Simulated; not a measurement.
# TiRhO3: one candidate of a structure search, part 2 of 3

Where does this trial cell of TiRhO3 go when cell and atoms are let free?

DFT PBE, scalar-relativistic, plane waves, PAW. The steps go on from the part before.

## (4) Full relaxation

The end of the coarse run is made exact in the group found at a tolerance of 0.06 Å and reduced to its primitive cell.

File input.yaml:

```yaml
crystal:
  lattice:
    - [3.8627001278, 0.0, 0.0]
    - [0.0, 3.8627001278, 0.0]
    - [0.0, 0.0, 3.8627001278]
  atoms:
    - { symbol: Ti, position: [0.0, 0.0, 0.0], spin: 1.39 }
    - { symbol: Rh, position: [0.5, 0.5, 0.5], spin: -0.31 }
    - { symbol: O, position: [0.0, 0.5, 0.5] }
    - { symbol: O, position: [0.5, 0.0, 0.5] }
    - { symbol: O, position: [0.5, 0.5, 0.0] }
basis:
  ecutwfc: 420
kpoints:
  mp_grid: { grid: [10, 10, 10] }
hamiltonian:
  xc: pbe
scf:
  occupations: { method: gaussian, width: 0.1 }
output:
  forces: true
  stress: true
  eigenvalues: true
  populations: true
magnetization:
  spin_polarized: true
relax:
  adjacent_minimum: "off"
  f_tol: 0.01
  max_steps: 80
  cell: { stress_tol: 0.05 }
```

The run is started by

```
> dft run input.yaml --threads 1 --pin off --max-ram 2048MiB --backend cpu --events-out ev --progress --plain --runs-dir out
```

The log of the run:

```text
Warning: RAYON_NUM_THREADS=1 ignored (pool sized by the plan → 1); use --threads N
[... 10 set-up lines as earlier in the session ...]
Crystal: 5 atoms, lattice volume = 57.633 Å³
Basis set: ecut = 420 eV, 1141 PW (Γ), exchange–correlation on 54×54×54 points (8 copies of the dense FFT grid, shifted against one another)
Bands: 30, of which v1, the nominal top of the filled ones, is band 24 counted from 1 (23 counted from 0)
[... 1 set-up line as earlier in the session ...]
Space group: Pm-3m (ITA 221), of the structure as read, at distance tolerance 3.9e-5 Å
Magnetic group: BNS 221.92 (UNI 1594), of the structure as read, at distance tolerance 3.9e-5 Å
k-points: 56 of 1000
[... 7 set-up lines as earlier in the session ...]
Initial density: superposition of atomic densities (chi_scale 0.1, normalization cell, long waves kept (reshape's long-wave potential 0.01 eV rms))
Starting moments: Σ|m| = 1.7 μB on 2 of 5 sites
[... 2 set-up lines as earlier in the session ...]
SCF iter   1: F=—  HF=-10600.872480 eV  |F-HF|=—  |Δ(HF+E_count)|=         —  Δρ=7.47e-2 (↑7.47e-2 ↓5.89e-2)  dr2=9.61e0  dr2_m=1.58e-1  M=1.147 μB ∫|m|=2.124 μB  β_m=0.30  ethr=3.10e-3  ⟨swp⟩=4.7  Hψ=11125  notcnv=0
Mixer restart at iter 1: flushing history
preconditioner: auto → Kerker (q_TF=auto, 2.637 Å⁻¹)  [metal: Δε(μ)=0.007 eV  Ē_g=8.215 eV  σ=0.100 eV  W_gap=0.04  n_scr=18 (ndim 8)  ℏωp=27.2 eV  f_vac=0.000  D(μ)=7.51/eV (n_scr^D=92)]
spin=Collinear: Kerker preconditioning applied to the charge; magnetization (m = ρ↑ − ρ↓) channel mixes plain (no charge-response kernel on spin).
SCF iter   2: F=—  HF=-10600.971022 eV  |F-HF|=—  |Δ(HF+E_count)|=   9.85e-2  Δρ=4.47e-2 (↑4.47e-2 ↓4.01e-2)  dr2=3.16e0  dr2_m=6.62e-2  M=1.087 μB ∫|m|=2.177 μB  β_m=0.47  ethr=3.10e-3  ⟨swp⟩=5.2  Hψ=20902  notcnv=0  defer=36
automatic band count: the SCF goes on with 35 bands, as 30 were too few: the levels above may hold too much charge
SCF iter   3: F=—  HF=-10600.684292 eV  |F-HF|=—  |Δ(HF+E_count)|=   2.87e-1  Δρ=1.62e-2 (↑1.55e-2 ↓1.62e-2)  dr2=1.41e-1  dr2_m=2.11e-2  M=0.867 μB ∫|m|=2.215 μB  β_m=0.74  ethr=3.10e-3  ⟨swp⟩=2.1  Hψ=5949  notcnv=0  defer=366
SCF iter   4: F=—  HF=-10600.818650 eV  |F-HF|=—  |Δ(HF+E_count)|=         —  Δρ=1.25e-2 (↑1.25e-2 ↓5.84e-3)  dr2=1.96e-1  dr2_m=1.51e-2  M=0.742 μB ∫|m|=1.997 μB  β_m=0.74  ethr=3.00e-4  ⟨swp⟩=2.0  Hψ=7283  notcnv=0  defer=375
Mixer restart at iter 4: flushing history
SCF iter   5: F=—  HF=-10600.852496 eV  |F-HF|=—  |Δ(HF+E_count)|=   3.38e-2  Δρ=4.63e-3 (↑4.63e-3 ↓2.31e-3)  dr2=9.85e-3  dr2_m=3.25e-3  M=0.746 μB ∫|m|=2.101 μB  β_m=0.73  ethr=3.00e-4  ⟨swp⟩=2.5  Hψ=7481  notcnv=0  defer=379
SCF iter   6: F=—  HF=-10600.852781 eV  |F-HF|=—  |Δ(HF+E_count)|=   2.85e-4  Δρ=3.23e-3 (↑3.23e-3 ↓1.22e-3)  dr2=2.20e-3  dr2_m=1.72e-3  M=0.746 μB ∫|m|=2.129 μB  β_m=0.86  ethr=2.10e-5  ⟨swp⟩=2.0  Hψ=7461  notcnv=0  defer=371
SCF iter   7: F=—  HF=-10600.856801 eV  |F-HF|=—  |Δ(HF+E_count)|=   4.02e-3  Δρ=1.90e-3 (↑1.90e-3 ↓2.52e-4)  dr2=2.67e-3  dr2_m=4.67e-4  M=0.747 μB ∫|m|=2.175 μB  β_m=0.93  ethr=4.69e-6  ⟨swp⟩=2.0  Hψ=6979  notcnv=0  defer=374
SCF iter   8: F=—  HF=-10600.856575 eV  |F-HF|=—  |Δ(HF+E_count)|=   2.26e-4  Δρ=1.74e-3 (↑1.74e-3 ↓2.28e-4)  dr2=2.19e-3  dr2_m=4.28e-4  M=0.745 μB ∫|m|=2.138 μB  β_m=0.94  ethr=4.69e-6  ⟨swp⟩=2.0  Hψ=6666  notcnv=0  defer=377
SCF iter   9: F=—  HF=-10600.856980 eV  |F-HF|=—  |Δ(HF+E_count)|=   4.05e-4  Δρ=8.87e-4 (↑8.87e-4 ↓2.48e-4)  dr2=7.37e-4  dr2_m=1.06e-4  M=0.745 μB ∫|m|=2.141 μB  β_m=0.97  ethr=4.67e-6  ⟨swp⟩=1.4  Hψ=4006  notcnv=0  defer=377
SCF iter  10: F=—  HF=-10600.857027 eV  |F-HF|=—  |Δ(HF+E_count)|=   4.66e-5  Δρ=2.30e-4 (↑2.30e-4 ↓4.44e-5)  dr2=4.99e-5  dr2_m=7.04e-6  M=0.746 μB ∫|m|=2.147 μB  β_m=0.99  ethr=1.57e-6  ⟨swp⟩=1.5  Hψ=4062  notcnv=0  defer=377
SCF iter  11: F=—  HF=-10600.856807 eV  |F-HF|=—  |Δ(HF+E_count)|=   2.20e-4  Δρ=3.54e-5 (↑3.54e-5 ↓2.53e-5)  dr2=2.03e-6  dr2_m=6.77e-8  M=0.746 μB ∫|m|=2.150 μB  β_m=0.99  ethr=1.06e-7  ⟨swp⟩=2.4  Hψ=6255  notcnv=0  defer=377
SCF iter  12: F=—  HF=-10600.856807 eV  |F-HF|=—  |Δ(HF+E_count)|=   2.53e-7  Δρ=2.06e-5 (↑2.06e-5 ↓7.97e-6)  dr2=6.87e-7  dr2_m=3.29e-8  M=0.746 μB ∫|m|=2.149 μB  β_m=1.00  ethr=4.32e-9  ⟨swp⟩=1.0  Hψ=3920  notcnv=0  defer=377
SCF iter  13: F=—  HF=-10600.856807 eV  |F-HF|=—  |Δ(HF+E_count)|=   8.58e-9  Δρ=5.35e-6 (↑5.35e-6 ↓2.47e-6)  dr2=4.35e-8  dr2_m=2.17e-9  M=0.746 μB ∫|m|=2.149 μB  β_m=1.00  ethr=1.46e-9  ⟨swp⟩=1.1  Hψ=3936  notcnv=0  defer=377
SCF iter  14: F=-10600.856807 eV  HF=-10600.856807 eV  |F-HF|=2.71e-10  |Δ(HF+E_count)|=   2.57e-9  Δρ=1.24e-6 (↑1.24e-6 ↓9.48e-7)  dr2=1.30e-9  dr2_m=8.53e-11  M=0.746 μB ∫|m|=2.149 μB  ethr=9.25e-11  ⟨swp⟩=7.1  Hψ=14599  notcnv=0
SCF 1 converged in 14 iterations: F = -10600.856807 eV  dr2 = 1.30e-9
relax step   1: F+E_penalty+E_count = -10600.85680690 eV  Δ(F+E_penalty+E_count) = +0.000e0 eV  max|allowed force component| = 1.693e-28 eV/Å  Δτ_max = 0.0000 Å  P = +0.410 GPa  Ω = 57.633 Å³  (14 SCF iters, dr2 threshold 1.00e-7 eV, accepted)
Crystal: 5 atoms, lattice volume = 57.739 Å³
Bands: 35, of which v1, the nominal top of the filled ones, is band 24 counted from 1 (23 counted from 0)
Initial density: handed on by an earlier stage of this run
Starting moments: Σ|m| = 1.7 μB on 2 of 5 sites; this step starts from the density that it was given
Initial wavefunctions: those handed on with the density
iter 1 solved again at ethr=1.11e-7 eV; its pass at ethr=3.10e-3 eV (dr2=5.22e-5 eV) is discarded
SCF iter   1: F=—  HF=-10600.856475 eV  |F-HF|=—  |Δ(HF+E_count)|=         —  Δρ=1.90e-4 (↑1.90e-4 ↓1.19e-4)  dr2=4.98e-5  dr2_m=1.70e-6  M=0.745 μB ∫|m|=2.150 μB  β_m=0.65  ethr=1.11e-7  ⟨swp⟩=2.1  Hψ=16157  notcnv=0
preconditioner: auto → none  [metal: Δε(μ)=0.011 eV  Ē_g=11.666 eV  σ=0.100 eV  W_gap=0.06  n_scr=6 (ndim 8)  ℏωp=27.2 eV  f_vac=0.000  D(μ)=3.71/eV (n_scr^D=32)]
SCF iter   2: F=—  HF=-10600.856495 eV  |F-HF|=—  |Δ(HF+E_count)|=   2.04e-5  Δρ=1.60e-4 (↑1.60e-4 ↓9.37e-5)  dr2=3.03e-5  dr2_m=1.92e-6  M=0.746 μB ∫|m|=2.152 μB  β_m=0.35  ethr=1.06e-7  ⟨swp⟩=2.0  Hψ=6385  notcnv=0
SCF iter   3: F=—  HF=-10600.856492 eV  |F-HF|=—  |Δ(HF+E_count)|=   3.48e-6  Δρ=6.34e-5 (↑6.34e-5 ↓4.00e-5)  dr2=1.04e-6  dr2_m=4.97e-7  M=0.746 μB ∫|m|=2.151 μB  β_m=0.58  ethr=6.45e-8  ⟨swp⟩=2.1  Hψ=5391  notcnv=0
SCF iter   4: F=—  HF=-10600.856502 eV  |F-HF|=—  |Δ(HF+E_count)|=   1.05e-5  Δρ=1.95e-5 (↑1.95e-5 ↓8.62e-6)  dr2=4.89e-7  dr2_m=4.86e-8  M=0.746 μB ∫|m|=2.151 μB  β_m=0.79  ethr=2.22e-9  ⟨swp⟩=2.0  Hψ=6342  notcnv=0
SCF iter   5: F=—  HF=-10600.856504 eV  |F-HF|=—  |Δ(HF+E_count)|=   1.82e-6  Δρ=1.04e-5 (↑1.04e-5 ↓4.15e-6)  dr2=9.42e-8  dr2_m=1.46e-8  M=0.746 μB ∫|m|=2.151 μB  β_m=0.79  ethr=1.04e-9  ⟨swp⟩=2.0  Hψ=6363  notcnv=0
SCF iter   6: F=—  HF=-10600.856504 eV  |F-HF|=—  |Δ(HF+E_count)|=   2.25e-7  Δρ=5.42e-6 (↑5.42e-6 ↓1.73e-6)  dr2=2.63e-8  dr2_m=4.12e-9  M=0.746 μB ∫|m|=2.151 μB  β_m=0.89  ethr=2.00e-10  ⟨swp⟩=2.1  Hψ=5688  notcnv=0
SCF iter   7: F=-10600.856504 eV  HF=-10600.856504 eV  |F-HF|=1.67e-8  |Δ(HF+E_count)|=   6.43e-8  Δρ=2.93e-6 (↑2.93e-6 ↓1.49e-6)  dr2=1.87e-8  dr2_m=4.75e-10  M=0.746 μB ∫|m|=2.151 μB  ethr=5.59e-11  ⟨swp⟩=1.0  Hψ=10971  notcnv=0
SCF 2 converged in 7 iterations: F = -10600.856504 eV  dr2 = 1.87e-8
relax step   2: F+E_penalty+E_count = -10600.85650444 eV  Δ(F+E_penalty+E_count) = +3.025e-4 eV  max|allowed force component| = 3.618e-29 eV/Å  Δτ_max = 0.0000 Å  P = +0.059 GPa  Ω = 57.739 Å³  energy of the carried Pulay correction = -4.571e-4 eV  (7 SCF iters, dr2 threshold 4.20e-7 eV, accepted)
Crystal: 5 atoms, lattice volume = 57.757 Å³
iter 1 solved again at ethr=3.21e-9 eV; its pass at ethr=3.10e-3 eV (dr2=1.51e-6 eV) is discarded
SCF iter   1: F=—  HF=-10600.856430 eV  |F-HF|=—  |Δ(HF+E_count)|=         —  Δρ=3.26e-5 (↑3.26e-5 ↓2.07e-5)  dr2=1.56e-6  dr2_m=5.00e-8  M=0.746 μB ∫|m|=2.151 μB  β_m=0.65  ethr=3.21e-9  ⟨swp⟩=2.1  Hψ=16142  notcnv=0
preconditioner: auto → none  [metal: Δε(μ)=0.012 eV  Ē_g=11.663 eV  σ=0.100 eV  W_gap=0.07  n_scr=6 (ndim 8)  ℏωp=27.2 eV  f_vac=0.000  D(μ)=3.71/eV (n_scr^D=32)]
SCF iter   2: F=—  HF=-10600.856430 eV  |F-HF|=—  |Δ(HF+E_count)|=   5.21e-7  Δρ=2.90e-5 (↑2.90e-5 ↓1.63e-5)  dr2=9.90e-7  dr2_m=6.38e-8  M=0.746 μB ∫|m|=2.152 μB  β_m=0.35  ethr=3.21e-9  ⟨swp⟩=2.0  Hψ=6392  notcnv=0
SCF iter   3: F=—  HF=-10600.856430 eV  |F-HF|=—  |Δ(HF+E_count)|=   1.10e-7  Δρ=1.14e-5 (↑1.14e-5 ↓6.98e-6)  dr2=3.34e-8  dr2_m=1.64e-8  M=0.746 μB ∫|m|=2.152 μB  β_m=0.59  ethr=2.11e-9  ⟨swp⟩=2.1  Hψ=5406  notcnv=0
SCF iter   4: F=—  HF=-10600.856430 eV  |F-HF|=—  |Δ(HF+E_count)|=   2.95e-7  Δρ=3.17e-6 (↑3.17e-6 ↓1.57e-6)  dr2=1.19e-8  dr2_m=1.34e-9  M=0.746 μB ∫|m|=2.152 μB  β_m=0.71  ethr=7.10e-11  ⟨swp⟩=2.0  Hψ=6355  notcnv=0
SCF iter   5: F=—  HF=-10600.856430 eV  |F-HF|=—  |Δ(HF+E_count)|=   4.25e-8  Δρ=2.26e-6 (↑2.26e-6 ↓5.69e-7)  dr2=4.69e-9  dr2_m=7.41e-10  M=0.746 μB ∫|m|=2.152 μB  β_m=0.71  ethr=2.54e-11  ⟨swp⟩=2.0  Hψ=6063  notcnv=0
SCF iter   6: F=—  HF=-10600.856430 eV  |F-HF|=—  |Δ(HF+E_count)|=   1.16e-8  Δρ=1.01e-6 (↑1.01e-6 ↓4.44e-7)  dr2=8.90e-10  dr2_m=1.26e-10  M=0.746 μB ∫|m|=2.152 μB  β_m=0.81  ethr=9.98e-12  ⟨swp⟩=2.6  Hψ=6355  notcnv=0
SCF iter   7: F=—  HF=-10600.856430 eV  |F-HF|=—  |Δ(HF+E_count)|=   2.15e-9  Δρ=5.25e-7 (↑5.25e-7 ↓1.91e-7)  dr2=1.95e-10  dr2_m=4.22e-11  M=0.746 μB ∫|m|=2.152 μB  β_m=0.82  ethr=1.89e-12  ⟨swp⟩=2.0  Hψ=5775  notcnv=0
SCF iter   8: F=-10600.856430 eV  HF=-10600.856430 eV  |F-HF|=3.82e-9  |Δ(HF+E_count)|=  4.62e-10  Δρ=1.62e-6 (↑1.62e-6 ↓3.72e-7)  dr2=4.16e-9  dr2_m=2.39e-10  M=0.746 μB ∫|m|=2.152 μB  ethr=1.00e-12  ⟨swp⟩=1.3  Hψ=10818  notcnv=0
SCF 3 converged in 8 iterations: F = -10600.856430 eV  dr2 = 4.16e-9
relax step   3: F+E_penalty+E_count = -10600.85643036 eV  Δ(F+E_penalty+E_count) = +7.409e-5 eV  max|allowed force component| = 2.587e-29 eV/Å  Δτ_max = 0.0000 Å  P = +0.000 GPa  Ω = 57.757 Å³  energy of the carried Pulay correction = -5.345e-4 eV  (8 SCF iters, dr2 threshold 8.78e-9 eV, accepted)
Initial wavefunctions: pseudopotential atomic-orbital guess (no wavefunctions were taken with the density)
iter 1 solved again at ethr=9.41e-8 eV; its pass at ethr=3.10e-3 eV (dr2=4.42e-5 eV) is discarded
SCF iter   1: F=—  HF=-10600.856955 eV  |F-HF|=—  |Δ(HF+E_count)|=         —  Δρ=1.19e-5 (↑1.19e-5 ↓1.15e-5)  dr2=1.24e-7  dr2_m=1.89e-9  M=0.746 μB ∫|m|=2.152 μB  β_m=0.65  ethr=9.41e-8  ⟨swp⟩=3.0  Hψ=24625  notcnv=0
SCF iter   2: F=—  HF=-10600.856953 eV  |F-HF|=—  |Δ(HF+E_count)|=   2.01e-6  Δρ=8.69e-6 (↑8.69e-6 ↓8.46e-6)  dr2=1.36e-7  dr2_m=4.92e-10  M=0.746 μB ∫|m|=2.152 μB  β_m=0.34  ethr=2.64e-10  ⟨swp⟩=2.0  Hψ=6581  notcnv=0
SCF iter   3: F=—  HF=-10600.856953 eV  |F-HF|=—  |Δ(HF+E_count)|=   3.82e-8  Δρ=3.73e-6 (↑3.62e-6 ↓3.73e-6)  dr2=7.19e-9  dr2_m=2.72e-10  M=0.746 μB ∫|m|=2.152 μB  β_m=0.67  ethr=2.64e-10  ⟨swp⟩=2.0  Hψ=5324  notcnv=0
SCF iter   4: F=—  HF=-10600.856953 eV  |F-HF|=—  |Δ(HF+E_count)|=   7.02e-8  Δρ=1.62e-6 (↑1.62e-6 ↓8.48e-7)  dr2=3.03e-9  dr2_m=2.18e-10  M=0.746 μB ∫|m|=2.152 μB  β_m=0.68  ethr=1.53e-11  ⟨swp⟩=2.0  Hψ=5687  notcnv=0
SCF iter   5: F=—  HF=-10600.856953 eV  |F-HF|=—  |Δ(HF+E_count)|=   2.11e-9  Δρ=7.29e-7 (↑7.29e-7 ↓5.52e-7)  dr2=6.11e-10  dr2_m=4.57e-11  M=0.746 μB ∫|m|=2.152 μB  β_m=0.77  ethr=6.44e-12  ⟨swp⟩=2.1  Hψ=6172  notcnv=0
SCF iter   6: F=—  HF=-10600.856953 eV  |F-HF|=—  |Δ(HF+E_count)|=   1.96e-9  Δρ=4.49e-7 (↑4.49e-7 ↓1.13e-7)  dr2=1.16e-10  dr2_m=3.27e-11  M=0.746 μB ∫|m|=2.152 μB  β_m=0.83  ethr=1.30e-12  ⟨swp⟩=2.0  Hψ=5723  notcnv=0
SCF iter   7: F=—  HF=-10600.856953 eV  |F-HF|=—  |Δ(HF+E_count)|=  2.49e-10  Δρ=1.51e-7 (↑1.51e-7 ↓4.56e-8)  dr2=2.01e-11  dr2_m=2.43e-12  M=0.746 μB ∫|m|=2.152 μB  β_m=0.91  ethr=1.00e-12  ⟨swp⟩=2.2  Hψ=5138  notcnv=0
SCF iter   8: F=—  HF=-10600.856953 eV  |F-HF|=—  |Δ(HF+E_count)|=  1.64e-11  Δρ=5.03e-8 (↑5.03e-8 ↓2.89e-8)  dr2=1.92e-12  dr2_m=2.28e-13  M=0.746 μB ∫|m|=2.152 μB  β_m=0.76  ethr=1.00e-12  ⟨swp⟩=1.1  Hψ=3928  notcnv=0
SCF iter   9: F=-10600.856953 eV  HF=-10600.856953 eV  |F-HF|=3.64e-12  |Δ(HF+E_count)|=    0.00e0  Δρ=3.40e-8 (↑3.40e-8 ↓1.81e-8)  dr2=1.81e-12  dr2_m=5.68e-14  M=0.746 μB ∫|m|=2.152 μB  ethr=1.00e-12  ⟨swp⟩=2.0  Hψ=10806  notcnv=0
SCF 4 converged in 9 iterations: F = -10600.856953 eV  dr2 = 1.81e-12
relax step   4: F+E_penalty+E_count = -10600.85695297 eV  Δ(F+E_penalty+E_count) = -5.226e-4 eV  max|allowed force component| = 1.283e-29 eV/Å  Δτ_max = 0.0000 Å  P = +0.015 GPa  Ω = 57.757 Å³  stress off target by 1.54e-2 GPa  SCF on the basis re-selected at this cell (its energy is not comparable with the rows above)  (9 SCF iters)
basis re-selected at this cell: Δ(F+E_penalty+E_count) = -5.226e-4 eV, ΔP = +0.015 GPa vs the last step (what re-selecting the basis moved, of the pressure what is left beyond the Pulay correction that the steps carried, after the strain that the cell walked since its last selection, with what the two solves' SCF thresholds leave and, on support functions, any second-order correction that the steps lacked; it is no measure of the basis error at this ecutwfc). This SCF's stress stands 1.54e-2 GPa from its target on what of the cell is left free (relax.cell.stress_tol is 5.00e-2 GPa) and its largest allowed force component is 1.28e-29 eV/Å (relax.f_tol is 1.00e-2 eV/Å): within both
SCF converged after 9 iterations
Magnetization: 0.7456 μB (23.8728 up, 23.1272 down)
Absolute magnetization: 2.1523 μB (∫|ρ↑−ρ↓|, with the PAW one-centre terms)
Spin contamination: 0.4304 ħ² per cell (⟨S²⟩ above its minimum at these occupations)
Per-site moments (μB) at R_I (Å): [(1.2591961590754486, 1.1274844976358405), (-0.33873787765049185, 0.7972519339610106), (-0.08812445586498198, 0.7972519339610106), (-0.08812445586498177, 0.7972519339610106), (-0.08812445586498203, 0.7972519339610106)]
Free energy (F): -10600.856953 eV
Harris-Foulkes:  -10600.856953 eV  (|F-HF|=3.64e-12)
Internal energy: -10600.838380 eV  (E = F + TS)
E sigma→0 (E₀):  -10600.847667 eV
Entropy (-TS):   -0.018573 eV (-3.715 meV/atom)
Fermi energy:    12.584692 eV
--- Per-component energies (eV) ---
  E_band       = -394.659334
  E_kinetic    = 1362.616436
  E_local      = -4054.505299  (includes V_loc(G=0)·N_el)
  E_nonlocal   = 511.370350
  E_hartree    = 1505.634057
  E_xc         = -536.543831
  E_vxc        = -677.455978  (∫ρ·V_xc dr)
  E_paw        = -5108.501361  (= ΣΔE_a)
  E_vpaw       = -547.961066  (= ΣTr[D̂ρ^β])
  E_aug_tail   = 0.008059  (compensation charges beyond the density's cutoff)
  E_ewald      = -4280.916790
  E_smearing   = -0.018573  (= −TS)
  E_closure    = -0.000000  (closes the sum)
  Σ components = -10600.856953   (vs F -10600.856953, Δ=0.00e0)
--- Forces (eV/Å), atoms counted from 1 ---
  atom   1  Ti     0.00000000     0.00000000     0.00000000
  atom   2  Rh    -0.00000000     0.00000000    -0.00000000
  atom   3  O      0.00000000     0.00000000     0.00000000
  atom   4  O      0.00000000    -0.00000000     0.00000000
  atom   5  O      0.00000000     0.00000000    -0.00000000
  max |Σ_I F_I| component: 8.15e-30 eV/Å
--- Stress (GPa, compression-positive) ---
        0.015356       0.000000       0.000000
        0.000000       0.015356       0.000000
        0.000000       0.000000       0.015356
  P = ⅓ Tr σ = 0.0154 GPa (0.154 kbar)
--- Band table (eV; the first three rows and the last of 112) ---
  k-point 0 ↑: bands = ["-67.0223", "-46.2910", "-34.9511", "-34.9511", "-34.9511", "-22.4971", "-22.4971", "-22.4971", "-7.4367", "-6.3212", "-6.3212", "6.9703", "6.9703", "6.9703", "9.4233", "9.4233", "9.4233", "9.5605", "9.5605", "9.5605", "9.7406", "9.7406", "9.7406", "11.4734", "11.4734", "12.2737", "12.2737", "12.8059", "12.8059", "12.8059", "13.7273", "23.6142", "23.6142", "24.0313", "24.2309"]
  k-point 1 ↑: bands = ["-67.0222", "-46.2909", "-34.9523", "-34.9510", "-34.9510", "-22.4989", "-22.4970", "-22.4970", "-7.3923", "-6.3176", "-6.2977", "6.7150", "6.9631", "6.9631", "8.8056", "8.8056", "9.2284", "9.2668", "9.5734", "9.6275", "9.6275", "10.3323", "10.3323", "11.5557", "11.6339", "12.2799", "12.7887", "12.8404", "12.8765", "12.8765", "13.9927", "22.6381", "23.7271", "24.0885", "24.1428"]
  k-point 2 ↑: bands = ["-67.0222", "-46.2907", "-34.9558", "-34.9507", "-34.9507", "-22.5034", "-22.4967", "-22.4967", "-7.2774", "-6.3080", "-6.2290", "6.0481", "6.9475", "6.9475", "8.2020", "8.2020", "8.4553", "8.9345", "9.5716", "9.5716", "9.6080", "11.1073", "11.1073", "11.7237", "11.9586", "12.3114", "12.7428", "13.0572", "13.0572", "13.7932", "14.7206", "21.3519", "23.9113", "23.9113", "24.0497"]
  k-point 55 ↓: bands = ["-67.3581", "-45.0039", "-35.3067", "-35.3067", "-35.3067", "-21.2330", "-21.2330", "-21.2330", "-6.0327", "-6.0327", "-6.0327", "4.1960", "4.1960", "4.7689", "5.0624", "5.0624", "5.0624", "10.3875", "10.3875", "10.3875", "12.5450", "12.5450", "12.5450", "13.2904", "13.2904", "13.2904", "14.2740", "14.2740", "16.7822", "17.8955", "17.8955", "22.2792", "22.2792", "22.2792", "24.0206"]
--- Relaxed structure (3 steps of the walk, 3 accepted, 1 SCFs on fresh bases) ---
  F+E_penalty+E_count = -10600.85695297 eV   max|allowed force component| = 1.283e-29 eV/Å   (the final SCF, on the basis selected at the relaxed cell)
  cell:  # Å, volume = 57.7570 Å³
    - [3.865463922235203, 8.024708101613482e-35, 0.0]
    - [1.6049416203226965e-35, 3.865463922235203, -1.6049416203226965e-35]
    - [0.0, -1.6049416203226965e-35, 3.865463922235203]
  atoms:
    - { symbol: Ti, position: [1.4023035155159522e-35, 2.8046070310938797e-36, 5.193716724124759e-37] }
    - { symbol: Rh, position: [0.5, 0.5, 0.5] }
    - { symbol: O, position: [-1.8697380206823628e-35, 0.5, 0.5] }
    - { symbol: O, position: [0.5, -1.3503663482852845e-36, 0.5] }
    - { symbol: O, position: [0.5, 0.5, 0.0] }
--- Löwdin populations: 5 sites ---
  site symbol       q [e]    m [muB]
     0     Ti     10.7743     1.4678
     1     Rh     15.7850    -0.3706
     2      O      6.7427    -0.1152
     3      O      6.7427    -0.1152
     4      O      6.7427    -0.1152
  spilling = 0.004522 (of n_electrons = 47.000000)
```

Wall time 34 s (1 thread of Intel Xeon 6975P-C (Granite Rapids), shared host); peak memory 0.52 GiB.

Step by step:

| step | energy from step 1 (eV/cell) | largest force component (eV/Å) | pressure (GPa) | volume (Å³) |
| --- | --- | --- | --- | --- |
| 1 | 0.0000 | 0.0000 | 0.41 | 57.63 |
| 2 | 0.0003 | 0.0000 | 0.06 | 57.74 |
| 3 | 0.0004 | 0.0000 | 0.00 | 57.76 |
| 4 | -0.0001 | 0.0000 | 0.02 | 57.76 |

Step 1 is the start. Step 4 repeats the geometry before it on a plane-wave basis chosen anew for that cell, so its energy need not be comparable with the rows above.

|  | before | after | change |
| --- | --- | --- | --- |
| a (Å) | 3.863 | 3.865 | +0.1 % |
| b (Å) | 3.863 | 3.865 | +0.1 % |
| c (Å) | 3.863 | 3.865 | +0.1 % |
| volume (Å³/atom) | 11.53 | 11.55 | +0.2 % |
| shortest distance (Å) | 1.931 | 1.933 | +0.1 % |
| space group (0.01 Å) | Pm-3m | Pm-3m | same |

The run keeps the 48 symmetry operations of the start, so it could not have lowered the symmetry.

Per atom:

```tsv
atom	moment in the atom's sphere (μB)	Löwdin electrons
Ti1	1.26	10.77
Rh2	-0.34	15.78
O3	-0.09	6.74
O4	-0.09	6.74
O5	-0.09	6.74
```

The Löwdin counts miss 0.21 of the 47 electrons, which the atomic orbitals do not span, so they are no charges.

(Part 2 of 3 ends here.)
